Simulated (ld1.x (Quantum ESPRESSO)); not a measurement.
**N: generating and testing a PAW potential**

Aim: build the potential from the settings below, then test how well it stands in for the atom: other configurations, scattering, ghost states and the plane-wave cutoff that it needs.

Program: ld1.x (Quantum ESPRESSO) 7.5. Reference atom: PBEsol, scalar-relativistic, spherical and spin-unpolarised. All values are calculated.

## (1) The design

The settings as typed:

```
element                 : nitrogen (N, Z = 7)
type                    : PAW
frozen core             : [He]
valence charge          : 5
reference configuration : 2s2 2p3
partial waves           : 2s (bound): rcut 0.75, rcutus 0.90 bohr; 2s channel at 1.25 Ry: rcut 0.75, rcutus 0.90 bohr; 2p (bound): rcut 1.35, rcutus 1.60 bohr; 2p channel at 1.15 Ry: rcut 1.35, rcutus 1.60 bohr; 3d channel at 0.2 Ry: rcut 1.20, rcutus 1.45 bohr
local potential         : all-electron potential smoothed inside 0.90 bohr (lloc = -1)
core correction         : not asked for
augmentation charge     : PSQ, radius 0.65 bohr
```

The nodes and maxima of the atom's own shells, from an earlier all-electron run, set the scale for the radii.

All-electron outer shells of the reference configuration (PBEsol, scalar-relativistic, ld1.x):

| shell | level (eV) | outermost node (bohr) | outermost maximum (bohr) |
| --- | --- | --- | --- |
| 1s | -383.09 | – | 0.15 |
| 2s | -18.46 | 0.32 | 1.02 |
| 2p | -7.04 | – | 0.98 |

## (2) Generation

Contents of N.in:

```
 &input
   title='N', zed=7., rel=1, dft='PBESOL', iswitch=3,
   config='[He] 2s2 2p3 3d-2',
   nld=3, rlderiv=1.75, eminld=-3.0, emaxld=5.0, deld=0.02
 /
 &inputp
   pseudotype=3, lpaw=.true., tm=.true., lloc=-1, rcloc=0.90,
   nlcc=.false.,
   which_augfun='PSQ', rmatch_augfun=0.65,
   file_pseudopw='N.UPF', file_wfcaegen='ae.wfc', file_wfcncgen='nc.wfc', file_beta='beta', file_chi='chi', file_wfcusgen='us.wfc'
 /
5
2S  1  0   2.00   0.00  0.75  0.90  0.0
2S  1  0   0.00   1.25  0.75  0.90  0.0
2P  2  1   3.00   0.00  1.35  1.60  0.0
2P  2  1   0.00   1.15  1.35  1.60  0.0
3D  3  2  -2.00   0.20  1.20  1.45  0.0
 &test
   configts(1)='2s2 2p3'
 /
```

Command:

```
$ ld1.x < N.in > N.out
```

Output in N.out (without the banner and most projector matrices):

```text
     Program LD1 v.7.5

     !!!!!!!!!!!!!!!!!!! WARNING !!!!!!!!!!!!!!!!!!!!!!!
     Message from routine ld1_readin:
     US requires at least two energies per channel 3D
     !!!!!!!!!!!!!!!!!!!!!!!!!!!!!!!!!!!!!!!!!!!!!!!!!!!
     --------------------------- All-electron run ----------------------------

     N
     scalar relativistic calculation

     atomic number is  7.00
     dft =PBESOL   lsd =0 sic =0 latt =0  beta=0.20 tr2=1.0E-14
     Exchange-correlation= PBESOL
                           (   1   4  10   8   0   0   0)
     mesh =1085 r(mesh) =  99.89202 a.u. xmin = -7.00 dx = 0.01250
     1 Ry =  13.60569312 eV, c = 137.03599908

     n l     nl                  e(Ry)          e(Ha)          e(eV)
     1 0     1S 1( 2.00)       -28.1565       -14.0782      -383.0885
     2 0     2S 1( 2.00)        -1.3565        -0.6782       -18.4557
     2 1     2P 1( 3.00)        -0.5171        -0.2586        -7.0361

     final scf error:  9.3E-15 reached in  32 iterations

     Etot =    -108.483644 Ry,     -54.241822 Ha,   -1475.995173 eV

     Ekin =     108.209120 Ry,      54.104560 Ha,    1472.260086 eV
     Encl =    -255.679607 Ry,    -127.839804 Ha,   -3478.698271 eV
     Eh   =      51.672015 Ry,      25.836008 Ha,     703.033584 eV
     Exc  =     -12.685173 Ry,      -6.342587 Ha,    -172.590572 eV

     normalization and overlap integrals

     s(1S/1S) =  1.000000  <r> =   0.2302  <r2> =    0.0717  r(max) =   0.1483
     s(2S/2S) =  1.000000  <r> =   1.3234  <r2> =    2.1269  r(max) =   1.0167
     s(2P/2P) =  1.000000  <r> =   1.4836  <r2> =    2.9125  r(max) =   0.9793

     ------------------------ End of All-electron run ------------------------

     --------------------- Generating PAW atomic setup --------------------

      Generating local potential from pseudized AE potential:
      Matching radius rcloc =   0.9000

      Local pseudo, rcloc= 0.909 Estimated cut-off energy=    29.03 Ry

      Computing core charge for PAW:

       r > 0.41 : true rho core
       r < 0.41 : rho core = a sin(br)/r    a=   7.81  b=   6.25

      Integrated core pseudo-charge :   0.74
      Wfc-us  2S rcutus= 0.909  Estimated cut-off energy=    52.45 Ry
      Wfc-us  2S rcutus= 0.909  Estimated cut-off energy=    56.76 Ry
      Wfc-us  2P rcutus= 1.615  Estimated cut-off energy=    29.92 Ry
      Wfc-us  2P rcutus= 1.615  Estimated cut-off energy=    46.74 Ry
      Wfc-us  3D rcutus= 1.461  Estimated cut-off energy=    47.73 Ry

     Required augmentation: PSQ   radius:    0.650000

     Q pseudized with Bessel functions
     Expected ecutrho=     990.0388 due to l1=  2   l2=  2

     Estimated PAW energy =  -27.169503 Ryd

     The PAW screened D coefficients
     1.37815     1.47166     0.00000     0.00000     0.00000
     1.47166     1.57135     0.00000     0.00000     0.00000
     0.00000     0.00000    -0.36763    -0.19410     0.00000
     0.00000     0.00000    -0.19410    -0.10730     0.00000
     0.00000     0.00000     0.00000     0.00000    -0.00590

     The PAW descreened D coefficients (US)
     1.15754     1.19545     0.00000     0.00000     0.00000
     1.19545     1.23381     0.00000     0.00000     0.00000
     0.00000     0.00000     1.04665     0.92251     0.00000
     0.00000     0.00000     0.92251     0.77880     0.00000
     0.00000     0.00000     0.00000     0.00000    -0.01121

     ------------------- End of pseudopotential generation -------------------

     [... the all-electron block is printed once more ...]


     Computing logarithmic derivative in   1.75130
     Computing logarithmic derivative in   1.75130
     Computing the partial wave expansion
     R is outside the sphere for l=    0 j= 0.00
     R is outside the sphere for l=    0 j= 0.00
     R is outside the sphere for l=    1 j= 0.00
     R is outside the sphere for l=    1 j= 0.00
     R is outside the sphere for l=    2 j= 0.00

     ---------------------- Testing the pseudopotential ----------------------

     N
     scalar relativistic calculation

     atomic number is  7.00   valence charge is  5.00
     dft = SLA  PW   PSX  PSC   lsd =0 sic =0 latt =0  beta=0.20 tr2=1.0E-14
     mesh =1085 r(mesh) =  99.89202 xmin = -7.00 dx = 0.01250

     n l     nl             e AE (Ry)        e PS (Ry)    De AE-PS (Ry)
     1 0     2S   1( 2.00)       -1.35647       -1.35649        0.00002
     2 1     2P   1( 3.00)       -0.51714       -0.51715        0.00000

     eps = 6.3E-15  iter =  4

     Etot =    -108.483644 Ry,     -54.241822 Ha,   -1475.995173 eV
     Etotps =   -27.169551 Ry,     -13.584775 Ha,    -369.660567 eV

     Ekin =      20.386556 Ry,      10.193278 Ha,     277.373232 eV
     Encl =     -51.185083 Ry,     -25.592542 Ha,    -696.408534 eV
     Ehrt =      16.314148 Ry,       8.157074 Ha,     221.965291 eV
     Ecxc =     -12.685172 Ry,      -6.342586 Ha,    -172.590555 eV

     ---------------------- End of pseudopotential test ----------------------
```

Wall time 2 s (1 thread, shared host). This counts the later configuration tests of the new file too.

Partial waves on a coarse radial grid (AE all-electron, PS pseudo):

```tsv
r (bohr)	2p AE	2p PS
0.080	0.0496	0.0108
0.160	0.1538	0.0427
0.240	0.2729	0.0934
0.320	0.3874	0.1597
0.400	0.4887	0.2373
0.480	0.5737	0.3216
0.560	0.6425	0.4073
0.640	0.6956	0.4899
0.720	0.7341	0.5650
0.800	0.7597	0.6293
0.880	0.7743	0.6805
0.960	0.7797	0.7174
1.040	0.7775	0.7401
1.120	0.7693	0.7496
1.200	0.7563	0.7478
1.280	0.7396	0.7370
1.360	0.7200	0.7199
1.440	0.6984	0.6987
1.520	0.6753	0.6754
1.600	0.6512	0.6512
1.680	0.6266	0.6266
1.760	0.6016	0.6016
1.840	0.5767	0.5767
1.920	0.5520	0.5520
2.000	0.5276	0.5276
2.080	0.5037	0.5037
```

## (3) Testing the new file in other configurations

Contents of N.test.in:

```
 &input
   title='N', zed=7., rel=1, dft='PBESOL', iswitch=2,
   config='[He] 2s2 2p3 3d-2'
 /
 &test
   file_pseudo='N.UPF', nconf=8,
   configts(1)='2s2 2p3',
   configts(2)='2s2 2p2',
   configts(3)='2s2 2p1',
   configts(4)='2s2 2p0',
   configts(5)='2s1 2p3',
   configts(6)='2s0 2p5',
   configts(7)='2s1 2p0',
   configts(8)='2s2 2p3.3'
 /
```

Command:

```
$ ld1.x < N.test.in > N.test.out
```

N.test.out, the pseudopotential blocks:

```text
     ---------------------- Testing the pseudopotential ----------------------

     N
     scalar relativistic calculation

     atomic number is  7.00   valence charge is  5.00
     dft =SLA  PW   PSX  PSC   lsd =0 sic =0 latt =0  beta=0.20 tr2=1.0E-14
     mesh =1085 r(mesh) =  99.89202 xmin = -7.00 dx = 0.01250

     n l     nl             e AE (Ry)        e PS (Ry)    De AE-PS (Ry)
     1 0     2S   1( 2.00)       -1.35647       -1.35649        0.00002
     2 1     2P   1( 3.00)       -0.51714       -0.51715        0.00000

     eps = 1.6E-15  iter =  4

     Etot =    -108.483644 Ry,     -54.241822 Ha,   -1475.995173 eV
     Etotps =   -27.169550 Ry,     -13.584775 Ha,    -369.660560 eV

     Ekin =      20.386557 Ry,      10.193279 Ha,     277.373239 eV
     Encl =     -51.185083 Ry,     -25.592542 Ha,    -696.408533 eV
     Ehrt =      16.314148 Ry,       8.157074 Ha,     221.965290 eV
     Ecxc =     -12.685172 Ry,      -6.342586 Ha,    -172.590555 eV

     ---------------------- End of pseudopotential test ----------------------

     ---------------------- Testing the pseudopotential ----------------------

     N
     [...]
     n l     nl             e AE (Ry)        e PS (Ry)    De AE-PS (Ry)
     1 0     2S   1( 2.00)       -2.37440       -2.37450        0.00011
     2 1     2P   1( 2.00)       -1.51394       -1.51401        0.00007

     eps = 6.9E-15  iter =  9

     Etot =    -107.489880 Ry,     -53.744940 Ha,   -1462.474315 eV
     Etotps =   -26.175728 Ry,     -13.087864 Ha,    -356.138924 eV
     dEtot_ae =       0.993765 Ry
     dEtot_ps =       0.993822 Ry,   Delta E=      -0.000057 Ry

     [...]
     ---------------------- End of pseudopotential test ----------------------

     ---------------------- Testing the pseudopotential ----------------------

     N
     [...]
     n l     nl             e AE (Ry)        e PS (Ry)    De AE-PS (Ry)
     1 0     2S   1( 2.00)       -3.59861       -3.59917        0.00056
     2 1     2P   1( 1.00)       -2.74620       -2.74649        0.00030

     eps = 7.2E-15  iter =  7

     Etot =    -105.377725 Ry,     -52.688863 Ha,   -1433.736992 eV
     Etotps =   -24.063333 Ry,     -12.031666 Ha,    -327.398322 eV
     dEtot_ae =       3.105919 Ry
     dEtot_ps =       3.106217 Ry,   Delta E=      -0.000298 Ry

     [...]
     ---------------------- End of pseudopotential test ----------------------

     ---------------------- Testing the pseudopotential ----------------------

     N
     [...]
     n l     nl             e AE (Ry)        e PS (Ry)    De AE-PS (Ry)
     1 0     2S   1( 2.00)       -4.98722       -4.98818        0.00095
     2 1     2P   1( 0.00)       -4.17580       -4.17440       -0.00140

     eps = 4.9E-16  iter =  9

     Etot =    -101.931767 Ry,     -50.965884 Ha,   -1386.852346 eV
     Etotps =   -20.617405 Ry,     -10.308703 Ha,    -280.514088 eV
     dEtot_ae =       6.551877 Ry
     dEtot_ps =       6.552145 Ry,   Delta E=      -0.000268 Ry

     [...]
     ---------------------- End of pseudopotential test ----------------------

     ---------------------- Testing the pseudopotential ----------------------

     N
     [...]
     n l     nl             e AE (Ry)        e PS (Ry)    De AE-PS (Ry)
     1 0     2S   1( 1.00)       -2.38344       -2.38364        0.00021
     2 1     2P   1( 3.00)       -1.52190       -1.52201        0.00011

     eps = 1.3E-15  iter =  7

     Etot =    -106.628866 Ry,     -53.314433 Ha,   -1450.759623 eV
     Etotps =   -25.314653 Ry,     -12.657327 Ha,    -344.423402 eV
     dEtot_ae =       1.854779 Ry
     dEtot_ps =       1.854897 Ry,   Delta E=      -0.000118 Ry

     [...]
     ---------------------- End of pseudopotential test ----------------------

     ---------------------- Testing the pseudopotential ----------------------

     N
     [...]
     n l     nl             e AE (Ry)        e PS (Ry)    De AE-PS (Ry)
     1 0     2S   1( 0.00)       -1.42028       -1.42043        0.00015
     2 1     2P   1( 5.00)       -0.57697       -0.57698        0.00001

     eps = 7.5E-15  iter = 11

     Etot =    -106.800849 Ry,     -53.400424 Ha,   -1453.099576 eV
     Etotps =   -25.486595 Ry,     -12.743298 Ha,    -346.762794 eV
     dEtot_ae =       1.682795 Ry
     dEtot_ps =       1.682955 Ry,   Delta E=      -0.000159 Ry

     [...]
     ---------------------- End of pseudopotential test ----------------------

     ---------------------- Testing the pseudopotential ----------------------

     N
     [...]
     n l     nl             e AE (Ry)        e PS (Ry)    De AE-PS (Ry)
     1 0     2S   1( 1.00)       -6.41075       -6.41344        0.00269
     2 1     2P   1( 0.00)       -5.66962       -5.66619       -0.00343

     eps = 5.6E-15  iter = 13

     Etot =     -96.234359 Ry,     -48.117179 Ha,   -1309.335152 eV
     Etotps =   -14.918188 Ry,      -7.459094 Ha,    -202.972287 eV
     dEtot_ae =      12.249286 Ry
     dEtot_ps =      12.251362 Ry,   Delta E=      -0.002076 Ry

     [...]
     ---------------------- End of pseudopotential test ----------------------

     ---------------------- Testing the pseudopotential ----------------------

     N
     [...]
     n l     nl             e AE (Ry)        e PS (Ry)    De AE-PS (Ry)
     1 0     2S   1( 2.00)       -1.10263       -1.10265        0.00002
     2 1     2P   1( 3.30)       -0.27380       -0.27381        0.00000

     eps = 9.1E-15  iter = 11

     Etot =    -108.601532 Ry,     -54.300766 Ha,   -1477.599118 eV
     Etotps =   -27.287444 Ry,     -13.643722 Ha,    -371.264593 eV
     dEtot_ae =      -0.117888 Ry
     dEtot_ps =      -0.117894 Ry,   Delta E=       0.000006 Ry

     [...]
     ---------------------- End of pseudopotential test ----------------------
```

Excitation and ionisation energies from 2s2 2p3, with the error of the potential. The frozen-core shift comes from a second all-electron run, not shown, with the core orbitals held at their reference shape; it is that run's ΔE less the relaxed one.

```tsv
valence configuration	charge	ΔE all-electron (eV)	error AE − PS (meV)	frozen-core shift (meV)
2s2 2p2	+1	13.521	-0.8	+0.2
2s2 2p1	+2	42.258	-4.1	+2.3
2s2 2p0	+3	89.143	-3.6	+13
2s1 2p3	+1	25.236	-1.6	+0.6
2s0 2p5	0	22.896	-2.2	+1.5
2s1 2p0	+4	166.660	-28	+41
2s2 2p3.3	-0.3	-1.604	+0.1	0.0
```

## (4) Logarithmic derivatives

Taken from the files of the generation run. The phase is arctan(r·u′/u) with u = r·R, unwrapped, with energies in Ry. A pole is an energy at which the radial function vanishes at the test radius. The pseudo phase is shifted by a multiple of π to meet the all-electron one at the reference energy. Levels narrower than the energy grid can be missing from the poles. Left out: d, where the overlap operator is not positive , so their phases aren't trusted. The last column is the largest difference on the grid between −1 and +1 Ry.

```tsv
channel	radius (bohr)	reference (Ry)	poles AE	poles PS	window around the reference with phases within 0.05 rad (Ry)	largest difference near zero (rad)
s	1.75	-1.36	0.01	0.01	the whole range	0.000
p	1.75	-0.52	0.72	0.72	the whole range	0.000
```

Phases (rad) along the scan:

```tsv
E (Ry)	s AE	s PS	p AE	p PS
-3.00	1.017	1.017	1.185	1.185
-2.52	0.818	0.818	1.129	1.129
-2.04	0.325	0.325	1.037	1.037
-1.56	-0.635	-0.635	0.862	0.862
-1.08	-1.204	-1.204	0.426	0.426
-0.60	-1.431	-1.431	-0.569	-0.569
-0.12	-1.548	-1.548	-1.222	-1.222
0.36	-1.623	-1.623	-1.470	-1.470
0.84	-1.679	-1.679	-1.596	-1.596
1.32	-1.727	-1.727	-1.680	-1.680
1.80	-1.773	-1.773	-1.748	-1.748
2.28	-1.822	-1.822	-1.813	-1.813
2.76	-1.877	-1.877	-1.885	-1.885
3.24	-1.945	-1.945	-1.975	-1.976
3.72	-2.036	-2.036	-2.102	-2.102
4.20	-2.168	-2.169	-2.302	-2.303
4.68	-2.377	-2.378	-2.649	-2.651
```

## (5) Plane-wave convergence, by spherical Bessel functions

This step uses the generator's waves and projectors in a separate script. Basis: spherical Bessel functions vanishing at 20 bohr, q² up to the cutoff; potential fixed at the reference.

No cutoffs are read. The overlap operator is not positive in d (lowest eigenvalue -1.048), so the test is not defined there. The ghost test is not conclusive.

## (6) Summary of results

| quantity | value |
| --- | --- |
| cutoffs | not determined |
| bound ghosts | not determined |
| largest test error (AE − PS) | -28 meV, for 2s1 2p0 |
| largest phase difference near zero energy, channels read | 0.000 rad |
| lowest eigenvalue of the overlap (Bessel basis) | -1.048 (d) |
| density cutoff estimated by the generator | 990 Ry |

In words: The overlap operator is not positive definite in d, so a plane-wave run would break down once the basis is large enough. By total energies transferability is fair: the largest error is 28 meV on 166.7 eV, for 2s1 2p0. That test lies far up in energy; among those under 40 eV, nearer to bonding, the largest error is 2.2 meV. No cutoffs are read. Ghosts could not be judged. Near zero energy the phases of the channels with partial waves that could be evaluated agree within 0.001 rad. These are tests on the free atom; a crystal test is still owed.
